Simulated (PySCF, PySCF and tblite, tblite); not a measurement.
# C3H11AsN2: a scan of pyramidal angle, part 2 of 4

PySCF and tblite. Atoms count from 0. The steps go on from the part before.

## (9) Shieldings, coordinate held at -43.3: revPBE/pcSseg-1

The job: settings as JSON, then the geometry in Å.

```
{"job": {"kind": "nmr", "xc": "revPBE", "basis": "pcSseg-1", "every": 1, "pop": false}, "charge": 0, "multiplicity": 1}
N     -2.027383    -0.323567     0.483406
C     -1.345781    -0.175879    -0.793162
C      0.081776     0.284683    -0.535099
As     0.039048     1.480996     1.049608
C      1.022119    -0.849212    -0.151603
N      2.191369    -0.256401     0.476072
H     -3.013937    -0.517487     0.348458
H     -1.631390    -1.102435     1.000863
H     -1.872929     0.602049    -1.354148
H     -1.354223    -1.097911    -1.402888
H      0.471945     0.777414    -1.435899
H     -1.087497     2.439488     0.772639
H      1.203695     2.428090     0.894900
H      1.261952    -1.479523    -1.026499
H      0.541850    -1.483451     0.599597
H      2.812610    -0.969706     0.842478
H      2.713594     0.283044    -0.208367
```

Output:

```text
coarse grid: 60304 points
cycle   1  E = -2465.6632596933  dE = -3.935e-01  |g| = 1.006e+00  |ddm| = 3.718e+00
cycle   2  E = -2465.4864139258  dE =  1.768e-01  |g| = 1.237e+00  |ddm| = 1.820e+00
cycle   3  E = -2465.7466324409  dE = -2.602e-01  |g| = 3.297e-01  |ddm| = 1.481e+00
cycle   4  E = -2465.7723691662  dE = -2.574e-02  |g| = 6.875e-02  |ddm| = 3.990e-01
cycle   5  E = -2465.7730127138  dE = -6.435e-04  |g| = 2.746e-02  |ddm| = 8.458e-02
cycle   6  E = -2465.7731911255  dE = -1.784e-04  |g| = 5.879e-03  |ddm| = 3.004e-02
cycle   7  E = -2465.7731966802  dE = -5.555e-06  |g| = 1.898e-03  |ddm| = 7.774e-03
final grid: 127776 points
cycle   8  E = -2465.7731534283  dE =  1.389e-06  |g| = 3.271e-03  |ddm| = 8.418e-03
cycle   9  E = -2465.7731477165  dE =  5.712e-06  |g| = 6.003e-03  |ddm| = 1.074e-02
cycle  10  E = -2465.7731559573  dE = -8.241e-06  |g| = 5.115e-04  |ddm| = 6.545e-03
cycle  11  E = -2465.7731560237  dE = -6.647e-08  |g| = 7.930e-05  |ddm| = 6.389e-04
cycle  12  E = -2465.7731560252  dE = -1.420e-09  |g| = 1.447e-05  |ddm| = 1.151e-04
cycle  13  E = -2465.7731560252  dE = -4.002e-11  |g| = 3.785e-06  |ddm| = 1.795e-05
converged SCF energy = -2465.7731560252

GIAO shielding tensors (ppm)
atom      isotropic    diamagn.    paramagn.     s11        s22        s33       span
  0 N      218.021     313.323     -95.302    194.510    223.914    235.639     41.129
  1 C      135.244     244.298    -109.054    119.571    137.692    148.470     28.899
  2 C      140.125     247.018    -106.893    108.478    151.228    160.670     52.193
  3 As    1566.064    2872.704   -1306.640   1446.812   1528.457   1722.922    276.109
  4 C      132.192     245.570    -113.378    109.730    137.636    149.210     39.480
  5 N      211.448     312.666    -101.218    183.293    214.925    236.126     52.833
  6 H       30.938      29.350       1.588     24.085     27.320     41.407     17.322
  7 H       31.213      31.605      -0.392     23.723     31.834     38.081     14.358
  8 H       28.610      29.849      -1.238     24.526     26.851     34.454      9.928
  9 H       28.226      29.925      -1.698     23.006     26.965     34.709     11.703
 10 H       28.461      31.944      -3.483     25.320     25.916     34.146      8.826
 11 H       28.148      29.492      -1.344     20.894     24.109     39.443     18.549
 12 H       27.954      29.600      -1.646     19.919     24.731     39.212     19.293
 13 H       28.197      30.388      -2.191     22.707     27.455     34.430     11.723
 14 H       29.192      31.184      -1.992     24.934     29.609     33.032      8.098
 15 H       30.700      29.517       1.183     23.443     27.214     41.441     17.998
 16 H       31.412      31.306       0.106     25.512     29.625     39.097     13.585
```

It took 32 s on 1 thread of Arm Neoverse V2, shared host; peak memory 0.73 GiB.

Key values: HOMO -4.48 eV, LUMO 0.28 eV; dipole 3.59 D.

## (10) Shieldings, coordinate held at 53: revPBE/pcSseg-1

The job: settings as JSON, then the geometry in Å.

```
{"job": {"kind": "nmr", "xc": "revPBE", "basis": "pcSseg-1", "every": 1, "pop": false}, "charge": 0, "multiplicity": 1}
N     -2.165599    -0.175427     0.261909
C     -1.348296    -0.221219    -0.941932
C      0.031453     0.335526    -0.604352
As    -0.284673     1.891848     0.609391
C      0.943261    -0.714511     0.017516
N      2.155061    -0.077566     0.501346
H     -3.126468    -0.428620     0.057865
H     -1.814249    -0.840149     0.944390
H     -1.822826     0.435160    -1.678467
H     -1.276068    -1.231124    -1.382868
H      0.504957     0.699587    -1.524810
H      0.002745     1.141036     1.867260
H      1.150500     2.343019     0.594465
H      1.140473    -1.520745    -0.715989
H      0.447099    -1.165742     0.883049
H      2.752858    -0.748327     0.972227
H      2.678260     0.304613    -0.280968
```

Output:

```text
coarse grid: 60304 points
cycle   1  E = -2465.6650986956  dE = -4.123e-01  |g| = 1.015e+00  |ddm| = 3.689e+00
cycle   2  E = -2465.4785072784  dE =  1.866e-01  |g| = 1.266e+00  |ddm| = 1.806e+00
cycle   3  E = -2465.7534385530  dE = -2.749e-01  |g| = 3.156e-01  |ddm| = 1.446e+00
cycle   4  E = -2465.7771064509  dE = -2.367e-02  |g| = 7.016e-02  |ddm| = 3.740e-01
cycle   5  E = -2465.7778378112  dE = -7.314e-04  |g| = 3.122e-02  |ddm| = 8.806e-02
cycle   6  E = -2465.7780661652  dE = -2.284e-04  |g| = 5.527e-03  |ddm| = 3.321e-02
cycle   7  E = -2465.7780708414  dE = -4.676e-06  |g| = 1.884e-03  |ddm| = 7.379e-03
final grid: 127776 points
cycle   8  E = -2465.7781280498  dE =  1.492e-06  |g| = 3.308e-03  |ddm| = 7.208e-03
cycle   9  E = -2465.7781221195  dE =  5.930e-06  |g| = 6.049e-03  |ddm| = 1.021e-02
cycle  10  E = -2465.7781306685  dE = -8.549e-06  |g| = 5.555e-04  |ddm| = 6.379e-03
cycle  11  E = -2465.7781307450  dE = -7.653e-08  |g| = 7.630e-05  |ddm| = 6.035e-04
cycle  12  E = -2465.7781307464  dE = -1.443e-09  |g| = 1.465e-05  |ddm| = 1.144e-04
cycle  13  E = -2465.7781307465  dE = -5.411e-11  |g| = 3.111e-06  |ddm| = 1.738e-05
converged SCF energy = -2465.7781307465

GIAO shielding tensors (ppm)
atom      isotropic    diamagn.    paramagn.     s11        s22        s33       span
  0 N      216.884     313.836     -96.952    190.755    226.405    233.491     42.735
  1 C      134.055     245.099    -111.043    120.235    137.430    144.501     24.266
  2 C      134.675     247.190    -112.515    110.121    144.412    149.493     39.372
  3 As    1605.233    2873.172   -1267.939   1427.367   1636.817   1751.515    324.148
  4 C      127.714     245.087    -117.374    107.712    136.452    138.977     31.265
  5 N      212.124     311.031     -98.907    182.254    223.243    230.874     48.620
  6 H       30.837      29.337       1.500     23.733     27.191     41.586     17.853
  7 H       31.328      32.278      -0.950     24.003     31.516     38.463     14.461
  8 H       28.691      29.738      -1.048     24.492     27.113     34.468      9.976
  9 H       28.375      30.372      -1.998     23.631     27.130     34.363     10.731
 10 H       29.517      32.485      -2.968     25.830     27.882     34.839      9.009
 11 H       29.018      29.458      -0.440     22.786     25.151     39.119     16.333
 12 H       28.008      29.739      -1.731     20.157     25.222     38.646     18.489
 13 H       27.975      30.773      -2.798     22.409     27.673     33.843     11.434
 14 H       29.409      31.872      -2.462     24.972     30.040     33.216      8.244
 15 H       30.547      29.811       0.736     23.593     27.132     40.916     17.323
 16 H       31.705      31.298       0.408     25.538     29.978     39.600     14.062
```

Run time: 32 s. Hardware: 1 thread of Arm Neoverse V2, shared host; peak memory 0.73 GiB.

This run: HOMO -4.89 eV, LUMO 0.31 eV; dipole 3.45 D.

## (11) Shieldings, coordinate held at 27.3: revPBE/pcSseg-1

The job: settings as JSON, then the geometry in Å.

```
{"job": {"kind": "nmr", "xc": "revPBE", "basis": "pcSseg-1", "every": 1, "pop": false}, "charge": 0, "multiplicity": 1}
N     -2.074216    -0.198354     0.343388
C     -1.340717    -0.214971    -0.912752
C      0.084060     0.240004    -0.645510
As    -0.090478     1.810512     0.566333
C      0.990610    -0.846184    -0.083170
N      2.144779    -0.188599     0.507958
H     -3.064513    -0.350019     0.185520
H     -1.745220    -0.943640     0.949661
H     -1.820031     0.513067    -1.574837
H     -1.346698    -1.199040    -1.414060
H      0.532337     0.639235    -1.563055
H     -0.587368     1.584890     1.958893
H      1.118923     2.714140     0.638474
H      1.257664    -1.587331    -0.860415
H      0.474508    -1.380537     0.720823
H      2.768207    -0.860581     0.944108
H      2.671920     0.290480    -0.217876
```

Output:

```text
coarse grid: 60304 points
cycle   1  E = -2465.6334572875  dE = -3.791e-01  |g| = 1.006e+00  |ddm| = 3.747e+00
cycle   2  E = -2465.4696010610  dE =  1.639e-01  |g| = 1.215e+00  |ddm| = 1.852e+00
cycle   3  E = -2465.7192202077  dE = -2.496e-01  |g| = 3.209e-01  |ddm| = 1.424e+00
cycle   4  E = -2465.7432321162  dE = -2.401e-02  |g| = 6.743e-02  |ddm| = 3.863e-01
cycle   5  E = -2465.7438457546  dE = -6.136e-04  |g| = 3.208e-02  |ddm| = 9.449e-02
cycle   6  E = -2465.7440935814  dE = -2.478e-04  |g| = 5.858e-03  |ddm| = 3.951e-02
cycle   7  E = -2465.7440992661  dE = -5.685e-06  |g| = 1.820e-03  |ddm| = 9.393e-03
final grid: 127776 points
cycle   8  E = -2465.7441875215  dE =  1.380e-06  |g| = 3.169e-03  |ddm| = 7.532e-03
cycle   9  E = -2465.7441820912  dE =  5.430e-06  |g| = 5.813e-03  |ddm| = 1.152e-02
cycle  10  E = -2465.7441899051  dE = -7.814e-06  |g| = 5.834e-04  |ddm| = 7.256e-03
cycle  11  E = -2465.7441899918  dE = -8.673e-08  |g| = 7.972e-05  |ddm| = 6.915e-04
cycle  12  E = -2465.7441899934  dE = -1.605e-09  |g| = 1.255e-05  |ddm| = 1.360e-04
cycle  13  E = -2465.7441899934  dE = -3.593e-11  |g| = 2.952e-06  |ddm| = 1.510e-05
converged SCF energy = -2465.7441899934

GIAO shielding tensors (ppm)
atom      isotropic    diamagn.    paramagn.     s11        s22        s33       span
  0 N      218.177     313.992     -95.815    190.048    225.603    238.879     48.831
  1 C      134.914     244.512    -109.598    121.125    139.499    144.118     22.993
  2 C      118.631     248.377    -129.746     82.159    125.470    148.263     66.104
  3 As    1550.932    2871.929   -1320.997   1432.906   1500.653   1719.238    286.332
  4 C      135.455     245.075    -109.620    120.268    136.622    149.475     29.207
  5 N      201.710     311.970    -110.260    169.910    204.979    230.240     60.330
  6 H       30.910      29.500       1.410     23.844     27.213     41.673     17.829
  7 H       31.298      32.344      -1.046     24.162     31.188     38.543     14.381
  8 H       28.286      29.366      -1.080     24.466     26.462     33.930      9.464
  9 H       28.195      29.915      -1.720     23.263     26.728     34.594     11.331
 10 H       28.750      32.267      -3.517     25.152     27.092     34.004      8.852
 11 H       26.840      28.162      -1.321     19.156     23.605     37.760     18.605
 12 H       26.930      28.683      -1.753     20.194     22.585     38.010     17.816
 13 H       28.281      30.269      -1.988     23.075     27.395     34.374     11.300
 14 H       29.694      31.549      -1.854     24.936     29.708     34.440      9.504
 15 H       29.968      29.713       0.256     22.970     26.188     40.747     17.777
 16 H       31.725      31.489       0.235     25.892     29.728     39.554     13.662
```

It took 32 s on 1 thread of Arm Neoverse V2, shared host; peak memory 0.73 GiB.

Key values: HOMO -3.74 eV, LUMO -0.06 eV; dipole 3.73 D.

## (12) Shieldings, coordinate held at -27.8: revPBE/pcSseg-1

The job: settings as JSON, then the geometry in Å.

```
{"job": {"kind": "nmr", "xc": "revPBE", "basis": "pcSseg-1", "every": 1, "pop": false}, "charge": 0, "multiplicity": 1}
N     -2.053125    -0.278055     0.429913
C     -1.346458    -0.199281    -0.837726
C      0.082895     0.258618    -0.593315
As     0.047402     1.529914     0.943720
C      1.018711    -0.841743    -0.121729
N      2.218091    -0.201690     0.390213
H     -3.032557    -0.498523     0.283770
H     -1.655863    -1.016420     1.002886
H     -1.860657     0.547773    -1.451809
H     -1.348238    -1.152807    -1.398338
H      0.483337     0.679305    -1.528177
H     -1.171832     2.406410     1.034784
H      1.269637     2.387298     1.162907
H      1.214383    -1.564919    -0.933438
H      0.558863    -1.375236     0.715083
H      2.833098    -0.876588     0.831204
H      2.731878     0.231345    -0.371494
```

Output:

```text
coarse grid: 60304 points
cycle   1  E = -2465.6352958313  dE = -3.681e-01  |g| = 1.004e+00  |ddm| = 3.747e+00
cycle   2  E = -2465.4616125250  dE =  1.737e-01  |g| = 1.228e+00  |ddm| = 1.881e+00
cycle   3  E = -2465.7192494932  dE = -2.576e-01  |g| = 3.307e-01  |ddm| = 1.519e+00
cycle   4  E = -2465.7449704156  dE = -2.572e-02  |g| = 7.087e-02  |ddm| = 4.123e-01
cycle   5  E = -2465.7457090601  dE = -7.386e-04  |g| = 3.346e-02  |ddm| = 9.581e-02
cycle   6  E = -2465.7459767888  dE = -2.677e-04  |g| = 6.032e-03  |ddm| = 3.462e-02
cycle   7  E = -2465.7459824473  dE = -5.659e-06  |g| = 1.884e-03  |ddm| = 7.712e-03
final grid: 127776 points
cycle   8  E = -2465.7458724459  dE =  1.397e-06  |g| = 3.222e-03  |ddm| = 6.848e-03
cycle   9  E = -2465.7458670486  dE =  5.397e-06  |g| = 5.809e-03  |ddm| = 1.064e-02
cycle  10  E = -2465.7458749242  dE = -7.876e-06  |g| = 5.723e-04  |ddm| = 6.566e-03
cycle  11  E = -2465.7458750057  dE = -8.147e-08  |g| = 7.857e-05  |ddm| = 6.307e-04
cycle  12  E = -2465.7458750072  dE = -1.491e-09  |g| = 1.512e-05  |ddm| = 1.228e-04
cycle  13  E = -2465.7458750072  dE = -6.003e-11  |g| = 2.967e-06  |ddm| = 1.929e-05
converged SCF energy = -2465.7458750072

GIAO shielding tensors (ppm)
atom      isotropic    diamagn.    paramagn.     s11        s22        s33       span
  0 N      217.981     313.279     -95.298    196.526    220.160    237.257     40.731
  1 C      135.129     244.417    -109.288    118.474    136.953    149.960     31.486
  2 C      134.693     247.166    -112.473     99.272    148.322    156.484     57.212
  3 As    1554.895    2875.449   -1320.554   1428.643   1495.127   1740.916    312.273
  4 C      130.248     245.996    -115.748    107.982    140.562    142.200     34.218
  5 N      213.294     312.882     -99.588    185.374    215.443    239.064     53.691
  6 H       31.048      29.414       1.634     24.290     27.526     41.327     17.037
  7 H       31.063      31.734      -0.671     23.487     32.074     37.627     14.140
  8 H       28.497      29.592      -1.095     24.413     26.840     34.239      9.826
  9 H       28.116      29.912      -1.796     22.805     26.885     34.657     11.852
 10 H       28.003      31.549      -3.547     24.693     25.746     33.570      8.877
 11 H       26.798      29.211      -2.413     19.270     22.731     38.394     19.124
 12 H       26.696      29.137      -2.441     18.190     23.726     38.173     19.983
 13 H       28.175      30.531      -2.357     22.667     27.351     34.506     11.840
 14 H       28.901      31.217      -2.316     24.820     29.014     32.870      8.050
 15 H       30.775      29.789       0.986     23.579     27.167     41.579     18.000
 16 H       31.541      31.342       0.199     25.764     29.422     39.439     13.675
```

Wall time 32 s (1 thread of Arm Neoverse V2, shared host); peak memory 0.73 GiB.

In short: HOMO -3.78 eV, LUMO -0.06 eV; dipole 3.54 D.

## (13) Shieldings, coordinate held at -53.3: revPBE/pcSseg-1

The job: settings as JSON, then the geometry in Å.

```
{"job": {"kind": "nmr", "xc": "revPBE", "basis": "pcSseg-1", "every": 1, "pop": false}, "charge": 0, "multiplicity": 1}
N     -2.016744    -0.359139     0.520967
C     -1.347488    -0.151122    -0.754677
C      0.078047     0.309261    -0.480413
As     0.029034     1.471562     1.145231
C      1.022859    -0.845228    -0.168822
N      2.171599    -0.298957     0.536061
H     -3.003105    -0.555539     0.387104
H     -1.609671    -1.157485     0.998671
H     -1.884761     0.647695    -1.275110
H     -1.355198    -1.046379    -1.402097
H      0.460499     0.859153    -1.347215
H     -0.972430     2.423048     0.546131
H      1.123331     2.403407     0.679968
H      1.291915    -1.398907    -1.086346
H      0.530921    -1.545917     0.513059
H      2.798742    -1.035866     0.841517
H      2.694866     0.310979    -0.085745
```

Output:

```text
coarse grid: 60304 points
cycle   1  E = -2465.6708042977  dE = -4.122e-01  |g| = 1.010e+00  |ddm| = 3.705e+00
cycle   2  E = -2465.4860841948  dE =  1.847e-01  |g| = 1.254e+00  |ddm| = 1.783e+00
cycle   3  E = -2465.7546052384  dE = -2.685e-01  |g| = 3.294e-01  |ddm| = 1.455e+00
cycle   4  E = -2465.7806224281  dE = -2.602e-02  |g| = 6.889e-02  |ddm| = 3.934e-01
cycle   5  E = -2465.7812844622  dE = -6.620e-04  |g| = 2.697e-02  |ddm| = 8.320e-02
cycle   6  E = -2465.7814557283  dE = -1.713e-04  |g| = 5.941e-03  |ddm| = 2.991e-02
cycle   7  E = -2465.7814613851  dE = -5.657e-06  |g| = 2.024e-03  |ddm| = 8.019e-03
final grid: 127776 points
cycle   8  E = -2465.7812267287  dE =  1.820e-06  |g| = 3.724e-03  |ddm| = 9.646e-03
cycle   9  E = -2465.7812188412  dE =  7.887e-06  |g| = 6.981e-03  |ddm| = 1.272e-02
cycle  10  E = -2465.7812300685  dE = -1.123e-05  |g| = 5.664e-04  |ddm| = 7.718e-03
cycle  11  E = -2465.7812301511  dE = -8.264e-08  |g| = 9.216e-05  |ddm| = 7.241e-04
cycle  12  E = -2465.7812301530  dE = -1.926e-09  |g| = 1.592e-05  |ddm| = 1.252e-04
cycle  13  E = -2465.7812301531  dE = -4.820e-11  |g| = 5.380e-06  |ddm| = 2.118e-05
converged SCF energy = -2465.7812301531

GIAO shielding tensors (ppm)
atom      isotropic    diamagn.    paramagn.     s11        s22        s33       span
  0 N      217.556     313.515     -95.958    191.623    225.590    235.455     43.832
  1 C      134.654     244.610    -109.956    120.972    137.788    145.202     24.230
  2 C      137.685     247.240    -109.555    105.353    152.468    155.234     49.880
  3 As    1667.867    2872.288   -1204.420   1507.795   1640.591   1855.216    347.421
  4 C      132.659     245.550    -112.891    110.873    135.900    151.204     40.331
  5 N      208.804     312.630    -103.825    180.852    212.438    233.124     52.273
  6 H       30.858      29.374       1.484     23.891     27.146     41.537     17.646
  7 H       31.325      31.723      -0.397     23.933     31.612     38.431     14.498
  8 H       28.699      30.167      -1.469     24.653     26.796     34.648      9.995
  9 H       28.315      30.152      -1.837     23.280     26.990     34.675     11.394
 10 H       28.529      32.610      -4.081     25.263     26.106     34.217      8.954
 11 H       29.141      29.809      -0.669     21.982     24.955     40.486     18.504
 12 H       28.795      29.978      -1.182     21.089     25.229     40.068     18.979
 13 H       28.183      30.467      -2.284     22.706     27.462     34.380     11.673
 14 H       29.381      31.355      -1.974     25.032     29.933     33.179      8.147
 15 H       30.587      29.436       1.151     23.380     27.089     41.293     17.913
 16 H       31.340      31.370      -0.029     25.356     29.782     38.883     13.527
```

It took 31 s on 1 thread of Arm Neoverse V2, shared host; peak memory 0.73 GiB.

In short: HOMO -5.02 eV, LUMO 0.22 eV; dipole 3.50 D.

(Continued in part 3 of 4.)
